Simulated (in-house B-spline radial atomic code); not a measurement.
**Sm⁸⁺: excited configurations**

Aim: the energies of several excited configurations of Sm⁸⁺ above a reference configuration, each from its own self-consistent run.

Program: in-house B-spline radial atomic code version 1. Level of theory: non-relativistic Hartree-Fock, average of configuration, point nucleus, basis-set limit. These are calculated values, not measurements, unless marked.

**1. What is computed**

| Property | Result |
| --- | --- |
| element | samarium (Z = 62) |
| charge | +8 |
| electrons | 54 |
| configuration | [Kr] 4d10 4f4 5s2 5p2 |
| Hamiltonian | non-relativistic |
| nucleus | point |

The outer shells:

[Kr] 4d10 4f4 5s2 5p2
```
[Kr] core
4d [↑↓][↑↓][↑↓][↑↓][↑↓]
4f [↑ ][↑ ][↑ ][↑ ][  ][  ][  ]
5s [↑↓]
5p [↑ ][↑ ][  ]
```

The boxes draw the filling by Hund's rule, which heavy ions in jj coupling don't follow; these runs average over all states of the configuration.

Settings, as recorded:

```ini
Z = 62
electrons = 54.0
configuration = [Kr] 4d10 4f4 5s2 5p2
hamiltonian = nr
method = hf
spin_polarised = False
```

The reference is known from an earlier run: -10018.257563 hartree in all. Up to eight levels, counted from the top:

```tsv
orbital	occupation	energy (eV)	<r> (bohr)
3p	6	-1566.20	0.2596
3d	10	-1261.19	0.2314
4s	2	-459.20	0.6069
4p	6	-392.40	0.6232
4d	10	-273.30	0.6588
5s	2	-148.07	1.347
4f	4	-136.81	0.7621
5p	2	-129.09	1.437
```

**2. [Kr] 4d9 4f3 5s2 5p2 5d1 5f1**

Settings, as recorded:

```ini
Z = 62
electrons = 54.0
configuration = [Kr] 4d9 4f3 5s2 5p2 5d1 5f1
hamiltonian = nr
method = hf
spin_polarised = False
```

From the run's result record (rounded, not every field):

```text
{
  "status": "converged",
  "scf [iteration, energy, orbital gradient]": [
    [1, -9956.75499729, 1.67],
    [2, -9995.10223471, 0.962],
    [3, -10007.7235188, 0.274],
    [4, -10008.9783465, 0.0781],
    [5, -10009.0740004, 0.0383],
    [6, -10009.0954302, 0.00275],
    [7, -10009.09552, 0.000245],
    [8, -10009.0955203, 2.61e-05],
    [9, -10009.0955203, 8.98e-07],
    [10, -10009.0955203, 5.64e-08]
  ],
  "energy [hartree]": {"total": -10009.0955203, "kinetic": 10009.0955317, "nuclear": -23450.0867988, "coulomb": 3646.54220875, "exact_exchange": -214.646461943},
  "orbitals [hartree, bohr; first row names the columns]": [
    ["name", "occ", "eps", "<r>"],
    ["1s", 2.0, -1641.149, 0.024473],
    ["2s", 2.0, -268.41005, 0.10429],
    ["2p", 6.0, -254.7118, 0.088646],
    ["3s", 2.0, -64.842383, 0.26932],
    ["3p", 6.0, -58.740695, 0.25947],
    ["3d", 10.0, -47.530466, 0.2315],
    ["4s", 2.0, -17.826384, 0.60141],
    ["4p", 6.0, -15.337265, 0.61617],
    ["4d", 9.0, -10.967435, 0.64551],
    ["4f", 3.0, -5.9103276, 0.70846],
    ["5s", 2.0, -5.8757657, 1.2973],
    ["5p", 2.0, -5.1432347, 1.376],
    ["5d", 1.0, -3.8055149, 1.5948],
    ["5f", 1.0, -2.4195354, 2.1613]
  ],
  "sum_r [bohr^k]": {"-1": 378.2272, "1": 27.13736, "2": 26.85332},
  "energy_minus_base [hartree]": 9.16204245
}
```

Wall time 0.29 s (1 thread, shared host).

energy_minus_base is the energy less that of the reference run.

**3. Run with [Kr] 4d10 4f4 5s2 6g1 7p1**

Settings, as recorded:

```ini
Z = 62
electrons = 54.0
configuration = [Kr] 4d10 4f4 5s2 6g1 7p1
hamiltonian = nr
method = hf
spin_polarised = False
```

Main fields:

```text
{
  "status": "converged",
  "scf [iteration, energy, orbital gradient]": [
    [1, -9956.89133133, 1.61],
    [2, -9997.39300023, 0.963],
    [3, -10010.0392504, 0.272],
    [4, -10011.1895961, 0.0934],
    [5, -10011.2591606, 0.0379],
    [6, -10011.2822637, 0.00251],
    [7, -10011.2823019, 0.000638],
    [8, -10011.2823072, 6.97e-05],
    [9, -10011.2823073, 2.59e-06],
    [10, -10011.2823073, 1.01e-07]
  ],
  "energy [hartree]": {"total": -10011.2823073, "kinetic": 10011.2823291, "nuclear": -23463.7938055, "coulomb": 3658.11212988, "exact_exchange": -216.882960706},
  "orbitals [hartree, bohr; first row names the columns]": [
    ["name", "occ", "eps", "<r>"],
    ["1s", 2.0, -1640.9024, 0.024473],
    ["2s", 2.0, -268.10205, 0.10428],
    ["2p", 6.0, -254.41085, 0.088643],
    ["3s", 2.0, -64.525887, 0.2694],
    ["3p", 6.0, -58.422983, 0.25959],
    ["3d", 10.0, -47.222562, 0.2313],
    ["4s", 2.0, -17.702446, 0.6062],
    ["4p", 6.0, -15.241237, 0.62229],
    ["4d", 10.0, -10.868376, 0.65602],
    ["4f", 4.0, -5.8415672, 0.7468],
    ["5s", 2.0, -5.9971905, 1.3147],
    ["6g", 1.0, -1.2114204, 4.4321],
    ["7p", 1.0, -1.6555944, 4.0614]
  ],
  "sum_r [bohr^k]": {"-1": 378.4483, "1": 30.81514, "2": 56.8623},
  "energy_minus_base [hartree]": 6.97525547
}
```

Wall time 0.34 s (1 thread, shared host).

**4. [Kr] 4d9 4f3 5s2 5p3 6f1**

Settings, as recorded:

```ini
Z = 62
electrons = 54.0
configuration = [Kr] 4d9 4f3 5s2 5p3 6f1
hamiltonian = nr
method = hf
spin_polarised = False
```

Main fields:

```text
{
  "status": "converged",
  "scf [iteration, energy, orbital gradient]": [
    [1, -9957.21795797, 1.7],
    [2, -9997.59316412, 0.909],
    [3, -10008.3543477, 0.277],
    [4, -10009.4042621, 0.0871],
    [5, -10009.4957158, 0.0367],
    [6, -10009.5132402, 0.00198],
    [7, -10009.513291, 0.000445],
    [8, -10009.5132933, 4.07e-05],
    [9, -10009.5132933, 1.95e-06],
    [10, -10009.5132933, 5.09e-08]
  ],
  "energy [hartree]": {"total": -10009.5132933, "kinetic": 10009.5133042, "nuclear": -23444.6198829, "coulomb": 3640.5744921, "exact_exchange": -214.981206742},
  "orbitals [hartree, bohr; first row names the columns]": [
    ["name", "occ", "eps", "<r>"],
    ["1s", 2.0, -1641.2447, 0.024474],
    ["2s", 2.0, -268.52714, 0.10429],
    ["2p", 6.0, -254.82693, 0.088646],
    ["3s", 2.0, -64.965085, 0.26931],
    ["3p", 6.0, -58.864515, 0.25945],
    ["3d", 10.0, -47.650655, 0.2315],
    ["4s", 2.0, -17.945061, 0.6013],
    ["4p", 6.0, -15.457143, 0.61605],
    ["4d", 9.0, -11.079788, 0.64588],
    ["4f", 3.0, -6.0215673, 0.71308],
    ["5s", 2.0, -6.0420738, 1.2957],
    ["5p", 3.0, -5.2527144, 1.3734],
    ["6f", 1.0, -1.5329642, 3.7734]
  ],
  "sum_r [bohr^k]": {"-1": 378.139, "1": 28.53562, "2": 36.95929},
  "energy_minus_base [hartree]": 8.74426944
}
```

It took 0.27 s on 1 thread, shared host.

**5. [Kr] 4d9 4f4 5s2 5p1 5f1 6f1**

Settings, as recorded:

```ini
Z = 62
electrons = 54.0
configuration = [Kr] 4d9 4f4 5s2 5p1 5f1 6f1
hamiltonian = nr
method = hf
spin_polarised = False
```

Main fields:

```text
{
  "status": "converged",
  "scf [iteration, energy, orbital gradient]": [
    [1, -9951.43742337, 1.66],
    [2, -9992.6849812, 0.99],
    [3, -10005.7231496, 0.295],
    [4, -10007.1260946, 0.0919],
    [5, -10007.2729325, 0.0431],
    [6, -10007.2999753, 0.00417],
    [7, -10007.3005744, 0.00108],
    [8, -10007.3006698, 0.000634],
    [9, -10007.3006818, 0.000119],
    [10, -10007.3006824, 5.94e-05],
    [11, -10007.3006824, 1.16e-05],
    [12, -10007.3006824, 1.39e-07]
  ],
  "energy [hartree]": {"total": -10007.3006824, "kinetic": 10007.3007105, "nuclear": -23448.4362183, "coulomb": 3648.71605944, "exact_exchange": -214.881234121},
  "orbitals [hartree, bohr; first row names the columns]": [
    ["name", "occ", "eps", "<r>"],
    ["1s", 2.0, -1641.1646, 0.024473],
    ["2s", 2.0, -268.36519, 0.10428],
    ["2p", 6.0, -254.67746, 0.088636],
    ["3s", 2.0, -64.724711, 0.2693],
    ["3p", 6.0, -58.626149, 0.25947],
    ["3d", 10.0, -47.42895, 0.23149],
    ["4s", 2.0, -17.781684, 0.6038],
    ["4p", 6.0, -15.300806, 0.61925],
    ["4d", 9.0, -10.959384, 0.65037],
    ["4f", 4.0, -5.8936961, 0.72409],
    ["5s", 2.0, -5.9461683, 1.3033],
    ["5p", 1.0, -5.2610103, 1.381],
    ["5f", 1.0, -2.4201661, 1.921],
    ["6f", 1.0, -1.6947404, 3.9305]
  ],
  "sum_r [bohr^k]": {"-1": 378.2006, "1": 28.71149, "2": 38.25335},
  "energy_minus_base [hartree]": 10.9568803
}
```

Wall time 0.36 s (1 thread, shared host).

**6. The excitation energies**

| net move | configuration | energy above the reference (eV) | largest <r> (bohr) |
| --- | --- | --- | --- |
| 2×5p → 6g, 7p | [Kr] 4d10 4f4 5s2 6g1 7p1 | 189.81 | 4.43 |
| 4d, 4f → 5p, 6f | [Kr] 4d9 4f3 5s2 5p3 6f1 | 237.94 | 3.77 |
| 4d, 4f → 5d, 5f | [Kr] 4d9 4f3 5s2 5p2 5d1 5f1 | 249.31 | 2.16 |
| 4d, 5p → 5f, 6f | [Kr] 4d9 4f4 5s2 5p1 5f1 6f1 | 298.15 | 3.93 |

The energies run from 189.81 eV (2×5p → 6g, 7p) to 298.15 eV (4d, 5p → 5f, 6f). Koopmans' estimate of the ionisation threshold is 129.09 eV; 4 configurations exceed it by over 2 % and could autoionise. Two partly filled shells share a symmetry and can mix in the average, which may lower the energy, for: 4d, 4f → 5p, 6f; 4d, 4f → 5d, 5f; 4d, 5p → 5f, 6f. These are averages over configurations, without correlation, not spectroscopic levels.
